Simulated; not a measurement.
# Na4RuO: one candidate of a structure search, part 2 of 2

Where does this trial cell of Na4RuO go when cell and atoms are let free?

DFT PBE, scalar-relativistic, plane waves, PAW. Earlier steps stand in the parts before.

### 4 Full relaxation

The end of the coarse run is made exact in the group found at a tolerance of 0.06 Å and reduced to its primitive cell.

Contents of input.yaml:

```yaml
crystal:
  lattice:
    - [0.0, 3.9320099564, 3.9320099564]
    - [3.9320099564, 0.0, 3.9320099564]
    - [3.9320099564, 3.9320099564, 0.0]
  atoms:
    - { symbol: Na, position: [0.3756674789, 0.3756674789, 0.8729975633] }
    - { symbol: Na, position: [0.3756674789, 0.8729975633, 0.3756674789] }
    - { symbol: Na, position: [0.8729975633, 0.3756674789, 0.3756674789] }
    - { symbol: Na, position: [0.3756674789, 0.3756674789, 0.3756674789] }
    - { symbol: Ru, position: [0.0, 0.0, 0.0], spin: 2.21 }
    - { symbol: O, position: [0.75, 0.75, 0.75], spin: 0.25 }
basis:
  ecutwfc: 420
kpoints:
  mp_grid: { grid: [8, 8, 8] }
hamiltonian:
  xc: pbe
scf:
  occupations: { method: gaussian, width: 0.1 }
output:
  forces: true
  stress: true
  eigenvalues: true
  populations: true
  write_density: true
  write_potential: true
  elf: true
  volumetric_format: npy
magnetization:
  spin_polarized: true
relax:
  adjacent_minimum: "off"
  f_tol: 0.01
  max_steps: 80
  cell: { stress_tol: 0.05 }
```

On the command line:

```sh
dft run input.yaml --threads 1 --pin off --max-ram 2560MiB --backend cpu --events-out ev --progress --plain --runs-dir out
```

Output:

```text
Warning: RAYON_NUM_THREADS=1 ignored (pool sized by the plan → 1); use --threads N
Engine: dft, aarch64-unknown-linux-gnu
Pseudopotentials: kind: paw
Pseudopotential: Na, paw, valence charge 9, recommended cutoff 420 eV (normal), Na.paw
Pseudopotential: Ru, paw, valence charge 16, recommended cutoff 420 eV (normal), Ru.paw
Pseudopotential: O, paw, valence charge 6, recommended cutoff 420 eV (normal), O.paw
Functional definition: PBE
  parameter kappa = 0.804
  parameter beta = 0.06672455060314922
  exchange = pbe_x(kappa = kappa, mu = beta*pi^2/3)
  correlation = pbe_c(beta = beta)
Crystal: 6 atoms, lattice volume = 121.583 Å³
Basis set: ecut = 420 eV, 2421 PW (Γ), exchange–correlation on 80×80×80 points (8 copies of the dense FFT grid, shifted against one another)
Bands: 37, of which v1, the nominal top of the filled ones, is band 29 counted from 1 (28 counted from 0)
Symmetry: 24 space group operations
Space group: F-43m (ITA 216), of the structure as read, at distance tolerance 5.0e-5 Å
Magnetic group: BNS 216.74 (UNI 1576), of the structure as read, at distance tolerance 5.0e-5 Å
k-points: 29 of 512 (time reversal used)
Non-local potential: Na, projectors of the file, l = 0: 3, l = 1: 2, l = 2: 1
Non-local potential: Ru, projectors of the file, l = 0: 3, l = 1: 2, l = 2: 2, l = 3: 1
Non-local potential: O, projectors of the file, l = 0: 2, l = 1: 2, l = 2: 1
PAW form: soft (Blöchl's): semilocal exchange-correlation on the pseudo side does not see the compensation charge
PAW one-centre angular grid: Na, 110 points (default); XC on 64 Gauss nodes
PAW one-centre angular grid: Ru, 590 points (default); XC on 64 Gauss nodes
PAW one-centre angular grid: O, 110 points (default); XC on 64 Gauss nodes
Initial density: superposition of atomic densities (chi_scale 0.1, normalization cell, long waves kept (reshape's long-wave potential 0.00 eV rms))
Starting moments: Σ|m| = 2.46 μB on 2 of 6 sites
Initial wavefunctions: pseudopotential atomic-orbital guess
Functional: x = pbe(κ = 0.804, μ = 0.2195149727645171), c = pbe(β = 0.06672455060314922)
SCF iter   1: F=—  HF=-12388.765404 eV  |F-HF|=—  |Δ(HF+E_count)|=         —  Δρ=7.74e-2 (↑7.74e-2 ↓7.53e-2)  dr2=4.02e1  dr2_m=2.35e-2  M=2.320 μB ∫|m|=2.601 μB  β_m=0.30  ethr=3.10e-3  ⟨swp⟩=5.9  Hψ=8039  notcnv=0
Mixer restart at iter 1: flushing history
preconditioner: auto → Kerker (q_TF=auto, 2.412 Å⁻¹)  [metal: Δε(μ)=0.016 eV  Ē_g=5.177 eV  σ=0.100 eV  W_gap=0.09  n_scr=26 (ndim 8)  ℏωp=14.3 eV  f_vac=0.000  D(μ)=8.80/eV (n_scr^D=112)]
spin=Collinear: Kerker preconditioning applied to the charge; magnetization (m = ρ↑ − ρ↓) channel mixes plain (no charge-response kernel on spin).
SCF iter   2: F=—  HF=-12386.271063 eV  |F-HF|=—  |Δ(HF+E_count)|=    2.49e0  Δρ=3.70e-2 (↑3.62e-2 ↓3.70e-2)  dr2=1.23e1  dr2_m=2.50e-2  M=2.182 μB ∫|m|=2.566 μB  β_m=0.44  ethr=3.10e-3  ⟨swp⟩=3.5  Hψ=4678  notcnv=0  defer=119
SCF iter   3: F=—  HF=-12383.188275 eV  |F-HF|=—  |Δ(HF+E_count)|=    3.08e0  Δρ=1.64e-2 (↑1.36e-2 ↓1.64e-2)  dr2=1.13e0  dr2_m=3.36e-2  M=2.119 μB ∫|m|=2.569 μB  β_m=0.72  ethr=3.10e-3  ⟨swp⟩=4.0  Hψ=5074  notcnv=0  defer=129
SCF iter   4: F=—  HF=-12384.116513 eV  |F-HF|=—  |Δ(HF+E_count)|=   9.28e-1  Δρ=5.42e-3 (↑5.36e-3 ↓5.42e-3)  dr2=1.85e-1  dr2_m=7.03e-4  M=2.126 μB ∫|m|=2.592 μB  β_m=0.74  ethr=1.95e-3  ⟨swp⟩=2.0  Hψ=3886  notcnv=0  defer=134
SCF iter   5: F=—  HF=-12384.120804 eV  |F-HF|=—  |Δ(HF+E_count)|=         —  Δρ=3.31e-3 (↑2.76e-3 ↓3.31e-3)  dr2=6.81e-2  dr2_m=4.18e-4  M=2.108 μB ∫|m|=2.581 μB  β_m=0.74  ethr=3.20e-4  ⟨swp⟩=2.0  Hψ=2883  notcnv=0  defer=133
Mixer restart at iter 5: flushing history
SCF iter   6: F=—  HF=-12384.132196 eV  |F-HF|=—  |Δ(HF+E_count)|=   1.14e-2  Δρ=1.79e-3 (↑1.76e-3 ↓1.79e-3)  dr2=1.94e-2  dr2_m=9.22e-5  M=2.100 μB ∫|m|=2.580 μB  β_m=0.87  ethr=1.17e-4  ⟨swp⟩=2.0  Hψ=3246  notcnv=0  defer=135
SCF iter   7: F=—  HF=-12384.129431 eV  |F-HF|=—  |Δ(HF+E_count)|=   2.77e-3  Δρ=9.15e-4 (↑4.00e-4 ↓9.15e-4)  dr2=2.91e-3  dr2_m=1.58e-4  M=2.084 μB ∫|m|=2.567 μB  β_m=0.94  ethr=3.34e-5  ⟨swp⟩=2.0  Hψ=2885  notcnv=0  defer=139
SCF iter   8: F=—  HF=-12384.130982 eV  |F-HF|=—  |Δ(HF+E_count)|=   1.55e-3  Δρ=3.91e-4 (↑3.91e-4 ↓3.68e-4)  dr2=6.09e-4  dr2_m=4.70e-5  M=2.083 μB ∫|m|=2.565 μB  β_m=0.97  ethr=5.01e-6  ⟨swp⟩=2.1  Hψ=3515  notcnv=0  defer=139
SCF iter   9: F=—  HF=-12384.130954 eV  |F-HF|=—  |Δ(HF+E_count)|=   2.71e-5  Δρ=1.07e-4 (↑1.07e-4 ↓7.75e-5)  dr2=1.20e-4  dr2_m=7.02e-7  M=2.084 μB ∫|m|=2.567 μB  β_m=0.98  ethr=1.05e-6  ⟨swp⟩=2.0  Hψ=3741  notcnv=0  defer=139
SCF iter  10: F=—  HF=-12384.130940 eV  |F-HF|=—  |Δ(HF+E_count)|=   1.41e-5  Δρ=8.45e-5 (↑3.94e-5 ↓8.45e-5)  dr2=2.33e-5  dr2_m=1.86e-6  M=2.086 μB ∫|m|=2.570 μB  β_m=0.99  ethr=2.08e-7  ⟨swp⟩=2.1  Hψ=2419  notcnv=0  defer=139
SCF iter  11: F=—  HF=-12384.130943 eV  |F-HF|=—  |Δ(HF+E_count)|=   2.75e-6  Δρ=4.28e-5 (↑4.26e-5 ↓4.28e-5)  dr2=1.07e-5  dr2_m=7.83e-9  M=2.086 μB ∫|m|=2.570 μB  β_m=0.94  ethr=4.03e-8  ⟨swp⟩=2.0  Hψ=3188  notcnv=0  defer=139
SCF iter  12: F=—  HF=-12384.130943 eV  |F-HF|=—  |Δ(HF+E_count)|=   2.02e-7  Δρ=1.35e-5 (↑5.89e-6 ↓1.35e-5)  dr2=9.18e-7  dr2_m=3.80e-8  M=2.086 μB ∫|m|=2.570 μB  β_m=0.97  ethr=1.85e-8  ⟨swp⟩=2.0  Hψ=2655  notcnv=0  defer=139
SCF iter  13: F=—  HF=-12384.130943 eV  |F-HF|=—  |Δ(HF+E_count)|=   2.71e-8  Δρ=5.45e-6 (↑2.87e-6 ↓5.45e-6)  dr2=1.25e-7  dr2_m=4.76e-9  M=2.086 μB ∫|m|=2.570 μB  β_m=0.99  ethr=1.58e-9  ⟨swp⟩=2.2  Hψ=2604  notcnv=0  defer=139
SCF iter  14: F=—  HF=-12384.130943 eV  |F-HF|=—  |Δ(HF+E_count)|=   2.27e-9  Δρ=1.24e-6 (↑8.64e-7 ↓1.24e-6)  dr2=4.31e-9  dr2_m=1.88e-10  M=2.086 μB ∫|m|=2.570 μB  β_m=0.89  ethr=2.16e-10  ⟨swp⟩=2.8  Hψ=3818  notcnv=0  defer=139
SCF iter  15: F=-12384.130943 eV  HF=-12384.130943 eV  |F-HF|=1.26e-8  |Δ(HF+E_count)|=  3.46e-10  Δρ=1.75e-6 (↑7.10e-7 ↓1.75e-6)  dr2=1.40e-8  dr2_m=4.02e-10  M=2.086 μB ∫|m|=2.570 μB  ethr=7.44e-12  ⟨swp⟩=11.1  Hψ=13339  notcnv=0
SCF 1 converged in 15 iterations: F = -12384.130943 eV  dr2 = 1.40e-8
relax step   1: F+E_penalty+E_count = -12384.13094329 eV  Δ(F+E_penalty+E_count) = +0.000e0 eV  max|allowed force component| = 3.504e-3 eV/Å  Δτ_max = 0.0000 Å  P = +0.185 GPa  Ω = 121.583 Å³  (15 SCF iters, dr2 threshold 1.00e-7 eV, accepted)
[... 18 lines left out ...]
relax step   2: F+E_penalty+E_count = -12384.13105555 eV  Δ(F+E_penalty+E_count) = -1.123e-4 eV  max|allowed force component| = 1.511e-3 eV/Å  Δτ_max = 0.0006 Å  P = +0.093 GPa  Ω = 122.108 Å³  energy of the carried Pulay correction = -3.477e-4 eV  (10 SCF iters, dr2 threshold 8.60e-8 eV, accepted)
[... 14 lines left out ...]
relax step   3: F+E_penalty+E_count = -12384.13076650 eV  Δ(F+E_penalty+E_count) = +2.890e-4 eV  max|allowed force component| = 8.021e-3 eV/Å  Δτ_max = 0.0017 Å  P = -0.009 GPa  Ω = 122.734 Å³  energy of the carried Pulay correction = -7.605e-4 eV  (9 SCF iters, dr2 threshold 2.16e-8 eV, accepted)
[... 15 lines left out ...]
relax step   4: F+E_penalty+E_count = -12384.13152190 eV  Δ(F+E_penalty+E_count) = -7.554e-4 eV  max|allowed force component| = 8.027e-3 eV/Å  Δτ_max = 0.0000 Å  P = +0.000 GPa  Ω = 122.734 Å³  stress off target by 1.79e-4 GPa  SCF on the basis re-selected at this cell (its energy is not comparable with the rows above)  (10 SCF iters)
basis re-selected at this cell: Δ(F+E_penalty+E_count) = -7.554e-4 eV, ΔP = +0.009 GPa vs the last step (what re-selecting the basis moved, of the pressure what is left beyond the Pulay correction that the steps carried, after the strain that the cell walked since its last selection, with what the two solves' SCF thresholds leave and, on support functions, any second-order correction that the steps lacked; it is no measure of the basis error at this ecutwfc). This SCF's stress stands 1.79e-4 GPa from its target on what of the cell is left free (relax.cell.stress_tol is 5.00e-2 GPa) and its largest allowed force component is 8.03e-3 eV/Å (relax.f_tol is 1.00e-2 eV/Å): within both
SCF converged after 10 iterations
Magnetization: 2.0989 μB (30.0495 up, 27.9505 down)
Absolute magnetization: 2.5903 μB (∫|ρ↑−ρ↓|, with the PAW one-centre terms)
Spin contamination: 0.1387 ħ² per cell (⟨S²⟩ above its minimum at these occupations)
Per-site moments (μB) at R_I (Å): [(-0.026586772945845452, 1.145105842454949), (-0.02658677294584484, 1.1451058424549485), (-0.02658677294584529, 1.1451058424549485), (-0.02658677294584526, 1.1451058424549485), (1.9897372721940394, 1.349663843367025), (0.1919237813535876, 1.34851313063995)]
Free energy (F): -12384.131522 eV
Harris-Foulkes:  -12384.131522 eV  (|F-HF|=3.64e-12)
Internal energy: -12384.108215 eV  (E = F + TS)
E sigma→0 (E₀):  -12384.119869 eV
Entropy (-TS):   -0.023307 eV (-3.884 meV/atom)
Fermi energy:    5.394639 eV
--- Per-component energies (eV) ---
  E_band       = -1164.949575
  E_kinetic    = 1166.081887
  E_local      = -7516.738029  (includes V_loc(G=0)·N_el)
  E_nonlocal   = 859.810288
  E_hartree    = 2635.513083
  E_xc         = -415.166455
  E_vxc        = -526.509746  (∫ρ·V_xc dr)
  E_paw        = -4672.436729  (= ΣΔE_a)
  E_vpaw       = -418.622097  (= ΣTr[D̂ρ^β])
  E_aug_tail   = 0.001947  (compensation charges beyond the density's cutoff)
  E_ewald      = -4441.174207
  E_smearing   = -0.023307  (= −TS)
  E_closure    = -0.000000  (closes the sum)
  Σ components = -12384.131522   (vs F -12384.131522, Δ=0.00e0)
--- Forces (eV/Å), atoms counted from 1 ---
  atom   1  Na    -0.00802722    -0.00802722     0.00802722
  atom   2  Na    -0.00802722     0.00802722    -0.00802722
  atom   3  Na     0.00802722    -0.00802722    -0.00802722
  atom   4  Na     0.00802722     0.00802722     0.00802722
  atom   5  Ru    -0.00000000    -0.00000000    -0.00000000
  atom   6  O      0.00000000     0.00000000     0.00000000
  max |Σ_I F_I| component: 1.04e-16 eV/Å
--- Stress (GPa, compression-positive) ---
        0.000179       0.000000       0.000000
        0.000000       0.000179       0.000000
        0.000000       0.000000       0.000179
  P = ⅓ Tr σ = 0.0002 GPa (0.002 kbar)
--- Band table (eV; the first three rows and the last of 58) ---
  k-point 0 ↑: bands = ["-66.9409", "-47.8347", "-47.7819", "-47.7819", "-47.7819", "-37.0164", "-37.0164", "-37.0164", "-20.1530", "-19.8483", "-19.8483", "-19.8483", "-19.7158", "-19.7158", "-19.6215", "-19.6215", "-19.6215", "-19.5688", "-19.5688", "-19.5688", "-10.5578", "1.8751", "3.1608", "3.1608", "3.1608", "4.1253", "4.1253", "4.3761", "4.3761", "4.3761", "7.8895", "8.3198", "8.3198", "8.3198", "9.2969", "10.9995", "10.9995"]
[... 3 lines left out ...]
--- Relaxed structure (3 steps of the walk, 3 accepted, 1 SCFs on fresh bases) ---
  F+E_penalty+E_count = -12384.13152190 eV   max|allowed force component| = 8.027e-3 eV/Å   (the final SCF, on the basis selected at the relaxed cell)
  cell:  # Å, volume = 122.7345 Å³
    - [1.0558964310355902e-34, 3.9443810901333882, 3.9443810901333882]
    - [3.9443810901333882, 1.910764512335846e-34, 3.9443810901333882]
    - [3.9443810901333882, 3.9443810901333882, 1.6420632527886211e-35]
  atoms:
    - { symbol: Na, position: [0.3755864104630946, 0.3755864104630946, 0.8732407686107164] }
    - { symbol: Na, position: [0.3755864104630946, 0.8732407686107164, 0.3755864104630945] }
    - { symbol: Na, position: [0.8732407686107164, 0.3755864104630946, 0.3755864104630945] }
    - { symbol: Na, position: [0.3755864104630946, 0.3755864104630946, 0.3755864104630946] }
    - { symbol: Ru, position: [-5.744529009482439e-21, 1.95313986322371e-20, -5.744529009479969e-21] }
    - { symbol: O, position: [0.7500000000000001, 0.7500000000000001, 0.7500000000000001] }
--- Löwdin populations: 6 sites ---
  site symbol       q [e]    m [muB]
     0     Na      8.6064    -0.0590
     1     Na      8.6064    -0.0590
     2     Na      8.6064    -0.0590
     3     Na      8.6064    -0.0590
     4     Ru     16.3926     2.1546
     5      O      6.8991     0.1995
  spilling = 0.004873 (of n_electrons = 58.000000)
```

It took 2.2 min on 1 thread of Arm Neoverse V2, shared host; peak memory 0.51 GiB.

Step by step:

| step | E - E(step 1) (eV/cell) | largest force component (eV/Å) | pressure (GPa) | volume (Å³) |
| --- | --- | --- | --- | --- |
| 1 | 0.0000 | 0.0035 | 0.19 | 121.58 |
| 2 | -0.0001 | 0.0015 | 0.09 | 122.11 |
| 3 | 0.0002 | 0.0080 | -0.01 | 122.73 |
| 4 | -0.0006 | 0.0080 | 0.00 | 122.73 |

Step 1 is the start. Step 4 repeats the geometry before it on a plane-wave basis chosen anew for that cell, so its energy need not be comparable with the rows above.

Lengths and angles in the start's conventional setting:

|  | before | after | change |
| --- | --- | --- | --- |
| a (Å) | 7.864 | 7.889 | +0.3 % |
| b (Å) | 7.864 | 7.889 | +0.3 % |
| c (Å) | 7.864 | 7.889 | +0.3 % |
| volume (Å³/atom) | 20.26 | 20.46 | +0.9 % |
| shortest distance (Å) | 2.766 | 2.776 | +0.4 % |
| space group (0.01 Å) | F-43m | F-43m | same |

Forces and stress were held to the start's 24 operations: a distortion of lower symmetry was not tested.

By site:

```tsv
atom	moment in the atom's sphere (μB)	Löwdin electrons
Na1	-0.03	8.61
Na2	-0.03	8.61
Na3	-0.03	8.61
Na4	-0.03	8.61
Ru5	1.99	16.39
O6	0.19	6.90
```

The Löwdin counts miss 0.28 of the 58 electrons, which the atomic orbitals do not span, so they are no charges.

The maps below are laid out on this run's own conventional cell (a, b, c = 7.889, 7.889, 7.889 Å).

Density in a lattice plane of the grid's cell (edges 7.89 and 7.89 Å, at 0.124 of the third edge), which holds Na.

Values in e/Å³, 12 rows by 12 columns:
```
0.31 0.19 0.09 0.10 6.02 6.27 0.09 0.04 0.04 0.05 0.07 0.14
0.09 0.09 0.07 0.10 5.84 6.02 0.09 0.04 0.08 0.14 0.09 0.07
0.05 0.10 0.10 0.06 0.10 0.10 0.05 0.05 0.14 0.29 0.14 0.05
0.08 6.02 5.84 0.10 0.07 0.09 0.09 0.07 0.09 0.14 0.08 0.04
0.09 6.27 6.02 0.10 0.09 0.19 0.31 0.14 0.07 0.05 0.04 0.04
0.05 0.09 0.08 0.05 0.09 0.31 0.86 0.31 0.09 0.05 0.09 0.09
0.09 0.04 0.04 0.05 0.07 0.14 0.31 0.19 0.09 0.10 6.02 6.27
0.09 0.04 0.08 0.14 0.09 0.07 0.09 0.09 0.07 0.10 5.84 6.02
0.05 0.05 0.14 0.29 0.14 0.05 0.05 0.10 0.10 0.06 0.10 0.10
0.09 0.07 0.09 0.14 0.08 0.04 0.08 6.02 5.84 0.10 0.07 0.09
0.31 0.14 0.07 0.05 0.04 0.04 0.09 6.27 6.02 0.10 0.09 0.19
0.86 0.31 0.09 0.05 0.09 0.09 0.05 0.09 0.08 0.05 0.09 0.31
```
Columns run along the first of these edges and rows up along the second, over one cell in 12 and 12 even steps from the bottom left corner. Atoms in the plane (fractional): Na at (0.12, 0.62), Na at (0.62, 0.12), Na at (0.38, 0.88), Na at (0.88, 0.38).

ELF in the same plane.

Values, 12 rows by 12 columns:
```
0.24 0.27 0.37 0.03 0.57 0.57 0.04 0.13 0.13 0.13 0.11 0.12
0.23 0.37 0.41 0.03 0.58 0.57 0.04 0.13 0.27 0.39 0.19 0.11
0.09 0.03 0.03 0.09 0.03 0.03 0.09 0.13 0.39 0.62 0.39 0.13
0.04 0.57 0.58 0.03 0.41 0.37 0.23 0.11 0.19 0.39 0.27 0.13
0.04 0.57 0.57 0.03 0.37 0.27 0.24 0.12 0.11 0.13 0.13 0.13
0.05 0.04 0.04 0.09 0.23 0.24 0.51 0.24 0.23 0.09 0.04 0.04
0.04 0.13 0.13 0.13 0.11 0.12 0.24 0.27 0.37 0.03 0.57 0.57
0.04 0.13 0.27 0.39 0.19 0.11 0.23 0.37 0.41 0.03 0.58 0.57
0.09 0.13 0.39 0.62 0.39 0.13 0.09 0.03 0.03 0.09 0.03 0.03
0.23 0.11 0.19 0.39 0.27 0.13 0.04 0.57 0.58 0.03 0.41 0.37
0.24 0.12 0.11 0.13 0.13 0.13 0.04 0.57 0.57 0.03 0.37 0.27
0.51 0.24 0.23 0.09 0.04 0.04 0.05 0.04 0.04 0.09 0.23 0.24
```
Columns run along the first of these edges and rows up along the second, over one cell in 12 and 12 even steps from the bottom left corner. Atoms in the plane (fractional): Na at (0.12, 0.62), Na at (0.62, 0.12), Na at (0.38, 0.88), Na at (0.88, 0.38).

Both are smooth fields of the valence electrons: close to the nuclei they are not physical.

Spin density (up less down) in a lattice plane of the grid's cell (edges 7.89 and 7.89 Å, at 0.124 of the third edge), which holds Na.

Ten even steps from ' ' (-0.01 e/Å³) to '@' (0.09 e/Å³):
```
%%@@%%++::....  ....                  ....--**%%
**##**==::......                      ....::--++
------::..            ..        ......  ......::
........          ....        ............  ....
......              ......    ..............    
    ....          ............  ............    
  ..            ..::------::......  ......      
          ......::==**##**++--::....            
      ....  ....::++%%@@%%%%**--....            
            ....::==%%##::##%%==::....          
              ....--**%%%%@@%%++::....  ....    
              ....::--++**##**==::......        
        ......  ......::------::..            ..
      ............  ............          ....  
..    ..............    ......              ....
......  ............        ....          ......
--::......  ......        ..            ..::----
**++--::....                      ......::==**##
%%%%**--....                  ....  ....::++%%@@
::##%%==::....                      ....::==%%##
```
Columns run along the first of these edges and rows up along the second, over one cell in 24 and 20 even steps from the bottom left corner. Atoms in the plane (fractional): Na at (0.12, 0.62), Na at (0.62, 0.12), Na at (0.38, 0.88), Na at (0.88, 0.38).

Outside the cores ELF peaks at 0.83 in the shell around O, 0.6 Å from O; 0.54 between the atoms, 1.7 Å from Na.

### 5 Outcome

The summary covers parts 1 to 2. Changes of volume or cell count from the first structure of part 1.

| quantity | value |
| --- | --- |
| symmetry at the end (tolerance 0.05 Å) | space group F-43m (No. 216) |
| conventional cell | a = 7.889 Å, b = 7.889 Å, c = 7.889 Å, α = 90.00°, β = 90.00°, γ = 90.00° |
| volume | 20.46 Å³/atom |
| energy over the elements (uncorrected; H, N, O, F and Cl as molecules) | +0.87 eV/atom |
| gap on the mesh | none (metal) |
| total moment | 2.10 μB/cell |

**Reading.** The space group F-43m (No. 216) is kept, and the volume per atom grows by 29.6 % from the first guess. With a positive formation energy it can't be a ground state. No finished test with a distortion of lower symmetry is shown, so the end may be a saddle point. Other magnetic orders were not searched.
